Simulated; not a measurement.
# F on a two-dimensional sheet of InSe of the M2X2 type: a probe moved over the surface at fixed height

A grid of calculations on F on a two-dimensional sheet of InSe of the M2X2 type (4 atoms of substrate and one adsorbate in a 1 × 1 cell), to see where the energy is lowest and how it rises around there.

Method: DFT PBE+D3(BJ), scalar-relativistic, plane waves, PAW.

8 further runs of the same task are left out: 8 set aside as unsound or not needed. Runs told in other sessions of the task aren't counted.

## (1) Starting point

Symmetry: P-6m2, No. 187, hexagonal system. Conventional cell: a = 4.027 Å, b = 4.027 Å, c = 34.000 Å, α = 90.00°, β = 90.00°, γ = 120.00°. In (site symmetry 3m) has 3 Se at 2.66 Å and 1 In at 2.80 Å in its first shell of neighbours. Se (site symmetry 3m) has 3 In at 2.66 Å in its first shell of neighbours.

Coordinates:

```xyz
4
Lattice="4.0271 0.0000 0.0000 -2.0135 3.4875 0.0000 0.0000 0.0000 34.0000" Properties=species:S:1:pos:R:3 pbc="T T T"
In    0.0000    0.0000   18.3976
In    0.0000    0.0000   15.6024
Se    0.0000    2.3250   19.6930
Se    0.0000    2.3250   14.3070
```

This sheet was relaxed beforehand with the same method; its gap on the mesh is 1.63 eV.

## (2) Plan of the scan

Atoms count from 1 in the order of the input.

F is moved over the surface cell at a fixed height above a rigid substrate; the origin of the map has the adsorbate above Se3; the height is held at 2.50 Å.

First coordinate, position of F5 along the first surface vector, from above Se3: 9 values from 0.000 to 0.889, periodic. Second coordinate, position of F5 along the second surface vector, from above Se3: 9 values from 0.000 to 0.889, periodic.

Nothing else is relaxed. Points are written as (first, second).

The two vectors of the plane (Å): (4.027, 0.000, 0.000); (-2.014, 3.487, 0.000).

Below, 8 of the grid's runs; all are launched alike.

## (3) Grid point (4/9, 2/9) of the map's two axes

A dipole layer in the vacuum cancels the field that periodic copies would set up if the slab's two faces differ.

The input, input.yaml:

```yaml
crystal:
  lattice:
    - [4.0270578077, 0.0, 0.0]
    - [-2.0135289038, 3.487534364, 0.0]
    - [0.0, 0.0, 22.4860487155]
  atoms:
    - { symbol: In, position: [0.0, 0.0, 0.3598060455] }
    - { symbol: In, position: [0.0, 0.0, 0.2354985758] }
    - { symbol: Se, position: [0.3333333333, 0.6666666667, 0.4174165428] }
    - { symbol: Se, position: [0.3333333333, 0.6666666667, 0.1778880785] }
    - { symbol: F, position: [0.7777777778, 0.8888888889, 0.5285965919], spin: 1.0 }
basis:
  ecutwfc: 420
kpoints:
  mp_grid: { grid: [9, 9, 1] }
hamiltonian:
  xc: pbe
  pseudopotentials: { kind: paw, paw: { folder: soft_1 } }
  dispersion: d3bj
scf:
  occupations: { method: gaussian, width: 0.05 }
output:
  forces: true
  eigenvalues: true
  populations: true
magnetization:
  spin_polarized: true
efield:
  axis: 3
  dipole_correction: true
  ramp_width: 0.04
```

On the command line:

```
> dft run input.yaml --threads 1 --pin off --max-ram 3072MiB --backend cpu --events-out ev --progress --plain --runs-dir out
```

Standard output, cut to the lines that bear on the results:

```text
Warning: RAYON_NUM_THREADS=1 ignored (pool sized by the plan → 1); use --threads N
[...]
Pseudopotentials: kind: paw
Pseudopotential: In, paw, valence charge 13, recommended cutoff 420 eV (normal), <dir>
Pseudopotential: Se, paw, valence charge 16, recommended cutoff 420 eV (normal), <dir>
Pseudopotential: F, paw, valence charge 7, recommended cutoff 420 eV (normal), <dir>
Functional definition: PBE
[...]
Crystal: 5 atoms, lattice volume = 315.805 Å³
Basis set: ecut = 420 eV, 6219 PW (Γ), exchange–correlation on 54×54×320 points (8 copies of the dense FFT grid, shifted against one another)
Bands: 40, of which v1, the nominal top of the filled ones, is band 33 counted from 1 (32 counted from 0)
Symmetry: 2 space group operations
k-points: 25 of 81 (time reversal used)
[...]
Starting moments: Σ|m| = 1 μB on 1 of 5 sites
[...]
SCF iter   1: F=—  HF=-22945.304051 eV  |F-HF|=—  |Δ(HF+E_count)|=         —  Δρ=4.18e-2 (↑7.91e-3 ↓4.18e-2)  dr2=2.21e1  dr2_m=1.16e0  M=0.009 μB ∫|m|=0.130 μB  β_m=0.30  ethr=3.10e-3  p=-0.000 e·Å  D=-5.95e-6 V/Å  ΔV_dip=0.00 eV  dr2_dipole=7.24e0  V_vac-E_F(+/−)=6.87/6.87 eV  ⟨swp⟩=8.6 [...]
spin=Collinear: LDOS preconditioning applied to the charge; magnetization (m = ρ↑ − ρ↓) channel mixes plain (no charge-response kernel on spin).
[...]
spin-set hold released at iteration 12 (site moments contracting): the magnetisation degrees of freedom join the quasi-Newton model from the next iteration; the mixer history was flushed
[...]
SCF converged after 24 iterations
Magnetization: 0.9999 μB (33.0000 up, 32.0000 down)
Absolute magnetization: 1.0517 μB (∫|ρ↑−ρ↓|, with the PAW one-centre terms)
Spin contamination: 0.0024 ħ² per cell (⟨S²⟩ above its minimum at these occupations)
Per-site moments (μB) at R_I (Å): [(0.010926327855296413, 1.0978915723368818), (0.013617969860789945, 1.0978915723368818), (0.0893429954568254, 1.0978915723368818), (0.03239885192487448, 1.0978915723368818), (0.7472428662995283, 1.2133775215053448)]
Free energy (F): -22942.081009 eV
[...]
E sigma→0 (E₀):  -22942.081005 eV
Entropy (-TS):   -0.000009 eV (-0.002 meV/atom)
Fermi energy:    -2.305133 eV
Dipole field:    D = -0.180307 V/Å  (p = -0.314680 e·Å, saw-weighted, corrected)
Work function:   Φ+ = 9.6708 eV   Φ− = 5.6164 eV
Levels:          The Fermi level and band energies are counted from a zero that moves with the ramp; work functions are not
[...]
--- Forces (eV/Å), atoms counted from 1 ---
  atom   1  In    -0.04088830    -0.02360687     0.44809325
  atom   2  In     0.01940139     0.01120140    -0.05019922
  atom   3  Se     0.21850733     0.12615527     0.28655188
  atom   4  Se     0.00154663     0.00089294    -0.00596225
  atom   5  F     -0.19857393    -0.11464671    -0.67842977
[...]
--- Band table (eV; the first three rows and the last of 50) ---
[...]
--- Löwdin populations: 5 sites ---
  site symbol       q [e]    m [muB]
     0     In     12.7660     0.0304
     1     In     12.7562     0.0307
     2     Se     15.9513     0.1257
     3     Se     16.1748     0.0513
     4      F      7.2102     0.7591
  spilling = 0.002176 (of n_electrons = 65.000000)
```

It took 2.1 min on 1 thread of Arm Neoverse V1, shared host; peak memory 0.75 GiB.

This gives gap on the mesh 0.23 eV (a mesh can miss band crossings, so it may be none); dipole along +c -0.315 e·Å per cell.

## (4) Grid point (6/9, 2/9) of the map's two axes

Edit input.yaml of step 3 so:

```diff
@@ -10,3 +10,3 @@
     - { symbol: Se, position: [0.3333333333, 0.6666666667, 0.1778880785] }
-    - { symbol: F, position: [0.7777777778, 0.8888888889, 0.5285965919], spin: 1.0 }
+    - { symbol: F, position: [1.0, 0.8888888889, 0.5285965919], spin: 1.0 }
 basis:
```

On the command line:

```
> dft run input.yaml --threads 1 --pin off --max-ram 3072MiB --backend cpu --events-out ev --progress --plain --runs-dir out
```

Standard output, cut to the lines that bear on the results:

```text
[...]
SCF converged after 31 iterations
Magnetization: 0.9712 μB (32.9856 up, 32.0144 down)
Absolute magnetization: 1.0161 μB (∫|ρ↑−ρ↓|, with the PAW one-centre terms)
Spin contamination: 0.0090 ħ² per cell (⟨S²⟩ above its minimum at these occupations)
Per-site moments (μB) at R_I (Å): [(0.008478476421798787, 1.0978915722693445), (0.011743138506869075, 1.0978915722693445), (0.07422844585814685, 1.0978915722693445), (0.030568312847864865, 1.0978915722693445), (0.7592644525196665, 1.307958945631759)]
Free energy (F): -22941.997852 eV
[...]
E sigma→0 (E₀):  -22941.996683 eV
Entropy (-TS):   -0.002338 eV (-0.468 meV/atom)
Fermi energy:    -2.362271 eV
Dipole field:    D = -0.179398 V/Å  (p = -0.313095 e·Å, saw-weighted, corrected)
Work function:   Φ+ = 9.7102 eV   Φ− = 5.6762 eV
Levels:          The Fermi level and band energies are counted from a zero that moves with the ramp; work functions are not
[...]
--- Forces (eV/Å), atoms counted from 1 ---
  atom   1  In     0.02905264    -0.01714940     0.49675200
  atom   2  In    -0.01904283     0.01008151    -0.05247362
  atom   3  Se    -0.17052965     0.07397523     0.07507810
  atom   4  Se    -0.00133515     0.00009619    -0.00569378
  atom   5  F      0.16186163    -0.06700601    -0.51361997
[...]
--- Band table (eV; the first three rows and the last of 82) ---
[...]
--- Löwdin populations: 5 sites ---
  site symbol       q [e]    m [muB]
     0     In     12.7660     0.0220
     1     In     12.7571     0.0260
     2     Se     15.9610     0.1053
     3     Se     16.1727     0.0488
     4      F      7.2030     0.7680
  spilling = 0.002156 (of n_electrons = 65.000000)
```

Wall time 4 min (1 thread of Arm Neoverse V1, shared host); peak memory 0.95 GiB.

Read from this run: work function 9.71 eV (top face), 5.68 eV (bottom face); gap on the mesh 0.07 eV, too small against the smearing to count; dipole along +c -0.313 e·Å per cell.

## (5) The run at (2/9, 8/9) of the map's two axes

Edit input.yaml of step 4 so:

```diff
@@ -10,3 +10,3 @@
     - { symbol: Se, position: [0.3333333333, 0.6666666667, 0.1778880785] }
-    - { symbol: F, position: [1.0, 0.8888888889, 0.5285965919], spin: 1.0 }
+    - { symbol: F, position: [0.5555555556, 1.5555555556, 0.5285965919], spin: 1.0 }
 basis:
```

On the command line:

```
> dft run input.yaml --threads 1 --pin off --max-ram 3072MiB --backend cpu --events-out ev --progress --plain --runs-dir out
```

Standard output, cut to the lines that bear on the results:

```text
Warning: RAYON_NUM_THREADS=1 ignored (pool sized by the plan → 1); use --threads N
[...]
[... 5 set-up lines as earlier in the session ...]
[...]
Crystal: 5 atoms, lattice volume = 315.805 Å³
Basis set: ecut = 420 eV, 6219 PW (Γ), exchange–correlation on 54×54×320 points (8 copies of the dense FFT grid, shifted against one another)
Bands: 40, of which v1, the nominal top of the filled ones, is band 33 counted from 1 (32 counted from 0)
Symmetry: 1 space group operations
k-points: 41 of 81 (time reversal used)
[...]
Starting moments: Σ|m| = 1 μB on 1 of 5 sites
[...]
Free energy (F): -22942.166665 eV
[...]
E sigma→0 (E₀):  -22942.166665 eV
Entropy (-TS):   -0.000000 eV (-0.000 meV/atom)
Fermi energy:    -2.256369 eV
Dipole field:    D = -0.185695 V/Å  (p = -0.324084 e·Å, saw-weighted, corrected)
Work function:   Φ+ = 9.6999 eV   Φ− = 5.5244 eV
Levels:          The Fermi level and band energies are counted from a zero that moves with the ramp; work functions are not
[...]
--- Forces (eV/Å), atoms counted from 1 ---
  atom   1  In    -0.05461248     0.01897904     0.40658251
  atom   2  In     0.01513905    -0.00417357    -0.04805572
  atom   3  Se     0.26838762    -0.09491997     0.48548837
  atom   4  Se     0.00214972    -0.00078575    -0.00470075
  atom   5  F     -0.23106077     0.08090074    -0.83928178
[...]
--- Band table (eV; the first three rows and the last of 82) ---
[...]
--- Löwdin populations: 5 sites ---
  site symbol       q [e]    m [muB]
     0     In     12.7696     0.0381
     1     In     12.7557     0.0341
     2     Se     15.9315     0.1350
     3     Se     16.1756     0.0505
     4      F      7.2237     0.7379
  spilling = 0.002214 (of n_electrons = 65.000000)
```

It took 3.8 min on 1 thread of Arm Neoverse V1, shared host; peak memory 0.95 GiB.

From the log: gap on the mesh 0.32 eV (a mesh can miss band crossings, so it may be none); dipole along +c -0.324 e·Å per cell.

## (6) The run at (8/9, 2/9) of the map's two axes

Edit input.yaml of step 5 so:

```diff
@@ -10,3 +10,3 @@
     - { symbol: Se, position: [0.3333333333, 0.6666666667, 0.1778880785] }
-    - { symbol: F, position: [0.5555555556, 1.5555555556, 0.5285965919], spin: 1.0 }
+    - { symbol: F, position: [1.2222222222, 0.8888888889, 0.5285965919], spin: 1.0 }
 basis:
```

On the command line:

```
> dft run input.yaml --threads 1 --pin off --max-ram 3072MiB --backend cpu --events-out ev --progress --plain --runs-dir out
```

Standard output, cut to the lines that bear on the results:

```text
Warning: RAYON_NUM_THREADS=1 ignored (pool sized by the plan → 1); use --threads N
[...]
[... 5 set-up lines as earlier in the session ...]
[...]
Crystal: 5 atoms, lattice volume = 315.805 Å³
Basis set: ecut = 420 eV, 6219 PW (Γ), exchange–correlation on 54×54×320 points (8 copies of the dense FFT grid, shifted against one another)
Bands: 40, of which v1, the nominal top of the filled ones, is band 33 counted from 1 (32 counted from 0)
[... 1 set-up line as earlier in the session ...]
k-points: 41 of 81 (time reversal used)
[...]
Starting moments: Σ|m| = 1 μB on 1 of 5 sites
[...]
Free energy (F): -22942.167943 eV
[...]
E sigma→0 (E₀):  -22942.167943 eV
Fermi energy:    -2.233978 eV
Dipole field:    D = -0.185724 V/Å  (p = -0.324135 e·Å, saw-weighted, corrected)
Work function:   Φ+ = 9.6782 eV   Φ− = 5.5020 eV
Levels:          The Fermi level and band energies are counted from a zero that moves with the ramp; work functions are not
[...]
--- Forces (eV/Å), atoms counted from 1 ---
  atom   1  In     0.03904146    -0.03390195     0.41461256
  atom   2  In    -0.01421996     0.01113827    -0.04933697
  atom   3  Se    -0.20481686     0.18030823     0.47877511
  atom   4  Se    -0.00125750     0.00120664    -0.00495176
  atom   5  F      0.18125279    -0.15875238    -0.83908434
[...]
--- Band table (eV; the first three rows and the last of 82) ---
[...]
--- Löwdin populations: 5 sites ---
  site symbol       q [e]    m [muB]
     0     In     12.7690     0.0374
     1     In     12.7558     0.0343
     2     Se     15.9322     0.1352
     3     Se     16.1756     0.0506
     4      F      7.2234     0.7380
  spilling = 0.002214 (of n_electrons = 65.000000)
```

Run time: 3.5 min. Hardware: 1 thread of Arm Neoverse V1, shared host; peak memory 0.95 GiB.

This gives gap on the mesh 0.37 eV (a mesh can miss band crossings, so it may be none); dipole along +c -0.324 e·Å per cell.

## (7) The run at (2/9, 1/9) of the map's two axes

Edit input.yaml of step 6 so:

```diff
@@ -10,3 +10,3 @@
     - { symbol: Se, position: [0.3333333333, 0.6666666667, 0.1778880785] }
-    - { symbol: F, position: [1.2222222222, 0.8888888889, 0.5285965919], spin: 1.0 }
+    - { symbol: F, position: [0.5555555556, 0.7777777778, 0.5285965919], spin: 1.0 }
 basis:
```

On the command line:

```
> dft run input.yaml --threads 1 --pin off --max-ram 3072MiB --backend cpu --events-out ev --progress --plain --runs-dir out
```

Standard output, cut to the lines that bear on the results:

```text
Warning: RAYON_NUM_THREADS=1 ignored (pool sized by the plan → 1); use --threads N
[...]
[... 5 set-up lines as earlier in the session ...]
[...]
Crystal: 5 atoms, lattice volume = 315.805 Å³
Basis set: ecut = 420 eV, 6219 PW (Γ), exchange–correlation on 54×54×320 points (8 copies of the dense FFT grid, shifted against one another)
Bands: 40, of which v1, the nominal top of the filled ones, is band 33 counted from 1 (32 counted from 0)
[... 1 set-up line as earlier in the session ...]
k-points: 25 of 81 (time reversal used)
[...]
Starting moments: Σ|m| = 1 μB on 1 of 5 sites
[...]
Free energy (F): -22942.260829 eV
[...]
E sigma→0 (E₀):  -22942.260829 eV
Fermi energy:    -2.144961 eV
Dipole field:    D = -0.191724 V/Å  (p = -0.334607 e·Å, saw-weighted, corrected)
Work function:   Φ+ = 9.6772 eV   Φ− = 5.3661 eV
Levels:          The Fermi level and band energies are counted from a zero that moves with the ramp; work functions are not
[...]
--- Forces (eV/Å), atoms counted from 1 ---
  atom   1  In    -0.03773480    -0.02178620     0.38083531
  atom   2  In     0.00984293     0.00568282    -0.05280227
  atom   3  Se     0.20363365     0.11756794     0.68167753
  atom   4  Se     0.00069779     0.00040287    -0.00388614
  atom   5  F     -0.17643824    -0.10186666    -1.00581948
[...]
--- Band table (eV; the first three rows and the last of 50) ---
[...]
--- Löwdin populations: 5 sites ---
  site symbol       q [e]    m [muB]
     0     In     12.7742     0.0457
     1     In     12.7556     0.0403
     2     Se     15.9073     0.1458
     3     Se     16.1760     0.0538
     4      F      7.2396     0.7079
  spilling = 0.002266 (of n_electrons = 65.000000)
```

It took 1.8 min on 1 thread of Arm Neoverse V1, shared host; peak memory 0.75 GiB.

From the log: gap on the mesh 0.48 eV (a mesh can miss band crossings, so it may be none); dipole along +c -0.335 e·Å per cell.

## (8) Grid point (1/9, 4/9) of the map's two axes

Edit input.yaml of step 7 so:

```diff
@@ -10,3 +10,3 @@
     - { symbol: Se, position: [0.3333333333, 0.6666666667, 0.1778880785] }
-    - { symbol: F, position: [0.5555555556, 0.7777777778, 0.5285965919], spin: 1.0 }
+    - { symbol: F, position: [0.4444444444, 1.1111111111, 0.5285965919], spin: 1.0 }
 basis:
```

On the command line:

```
> dft run input.yaml --threads 1 --pin off --max-ram 3072MiB --backend cpu --events-out ev --progress --plain --runs-dir out
```

Standard output, cut to the lines that bear on the results:

```text
[...]
SCF converged after 30 iterations
Magnetization: 0.9981 μB (32.9990 up, 32.0010 down)
Absolute magnetization: 1.0479 μB (∫|ρ↑−ρ↓|, with the PAW one-centre terms)
Spin contamination: 0.0029 ħ² per cell (⟨S²⟩ above its minimum at these occupations)
Per-site moments (μB) at R_I (Å): [(0.010584170899739207, 1.0978915722693445), (0.013204664530377823, 1.0978915722693445), (0.08785118154825222, 1.0978915722693445), (0.03229330320551861, 1.0978915722693445), (0.7501333900304601, 1.2273354798390599)]
Free energy (F): -22942.063211 eV
[...]
E sigma→0 (E₀):  -22942.063121 eV
Entropy (-TS):   -0.000179 eV (-0.036 meV/atom)
Fermi energy:    -2.336408 eV
Dipole field:    D = -0.179695 V/Å  (p = -0.313613 e·Å, saw-weighted, corrected)
Work function:   Φ+ = 9.6925 eV   Φ− = 5.6519 eV
Levels:          The Fermi level and band energies are counted from a zero that moves with the ramp; work functions are not
[...]
--- Forces (eV/Å), atoms counted from 1 ---
  atom   1  In     0.01820160    -0.05728770     0.43792412
  atom   2  In    -0.00811564     0.01841149    -0.04848178
  atom   3  Se    -0.07152039     0.25541440     0.26371758
  atom   4  Se    -0.00083360     0.00354545    -0.00553754
  atom   5  F      0.06227234    -0.22009479    -0.64758119
[...]
--- Band table (eV; the first three rows and the last of 82) ---
[...]
--- Löwdin populations: 5 sites ---
  site symbol       q [e]    m [muB]
     0     In     12.7668     0.0296
     1     In     12.7562     0.0296
     2     Se     15.9519     0.1236
     3     Se     16.1746     0.0512
     4      F      7.2092     0.7616
  spilling = 0.002174 (of n_electrons = 65.000000)
```

Run time: 4.1 min. Hardware: 1 thread of Arm Neoverse V1, shared host; peak memory 0.95 GiB.

Read from this run: gap on the mesh 0.15 eV (a mesh can miss band crossings, so it may be none); dipole along +c -0.314 e·Å per cell.

## (9) Point (4/9, 1/9) of the map's two axes

Edit input.yaml of step 8 so:

```diff
@@ -10,3 +10,3 @@
     - { symbol: Se, position: [0.3333333333, 0.6666666667, 0.1778880785] }
-    - { symbol: F, position: [0.4444444444, 1.1111111111, 0.5285965919], spin: 1.0 }
+    - { symbol: F, position: [0.7777777778, 0.7777777778, 0.5285965919], spin: 1.0 }
 basis:
```

On the command line:

```
> dft run input.yaml --threads 1 --pin off --max-ram 3072MiB --backend cpu --events-out ev --progress --plain --runs-dir out
```

Standard output, cut to the lines that bear on the results:

```text
[...]
at 4 of the mixer's solves, the last at iteration 30, it left a direction of its history that read negative out of its fit and stepped the other way along it
SCF converged after 43 iterations
Magnetization: 0.9997 μB (32.9998 up, 32.0002 down)
Absolute magnetization: 1.0498 μB (∫|ρ↑−ρ↓|, with the PAW one-centre terms)
Spin contamination: 0.0025 ħ² per cell (⟨S²⟩ above its minimum at these occupations)
Per-site moments (μB) at R_I (Å): [(0.010637837993288471, 1.0978915722693445), (0.01345708090912753, 1.0978915722693445), (0.08837306115492415, 1.0978915722693445), (0.03270464858787477, 1.0978915722693445), (0.7498470220787947, 1.2273354799269907)]
Free energy (F): -22942.065570 eV
[...]
E sigma→0 (E₀):  -22942.065551 eV
Entropy (-TS):   -0.000038 eV (-0.008 meV/atom)
Fermi energy:    -2.317353 eV
Dipole field:    D = -0.179874 V/Å  (p = -0.313925 e·Å, saw-weighted, corrected)
Work function:   Φ+ = 9.6767 eV   Φ− = 5.6321 eV
Levels:          The Fermi level and band energies are counted from a zero that moves with the ramp; work functions are not
[...]
--- Forces (eV/Å), atoms counted from 1 ---
  atom   1  In    -0.04691652    -0.01358843     0.45061218
  atom   2  In     0.02131908     0.00755672    -0.05057502
  atom   3  Se     0.24405075     0.05643305     0.25517522
  atom   4  Se     0.00227815     0.00010952    -0.00598154
  atom   5  F     -0.22073253    -0.05051124    -0.64920318
[...]
--- Band table (eV; the first three rows and the last of 82) ---
[...]
--- Löwdin populations: 5 sites ---
  site symbol       q [e]    m [muB]
     0     In     12.7662     0.0294
     1     In     12.7563     0.0302
     2     Se     15.9530     0.1245
     3     Se     16.1746     0.0519
     4      F      7.2088     0.7611
  spilling = 0.002173 (of n_electrons = 65.000000)
```

Wall time 5.9 min (1 thread of Arm Neoverse V1, shared host); peak memory 0.96 GiB.

Read from this run: gap on the mesh 0.20 eV (a mesh can miss band crossings, so it may be none); dipole along +c -0.314 e·Å per cell.

(Part 1 of 2 ends here.)
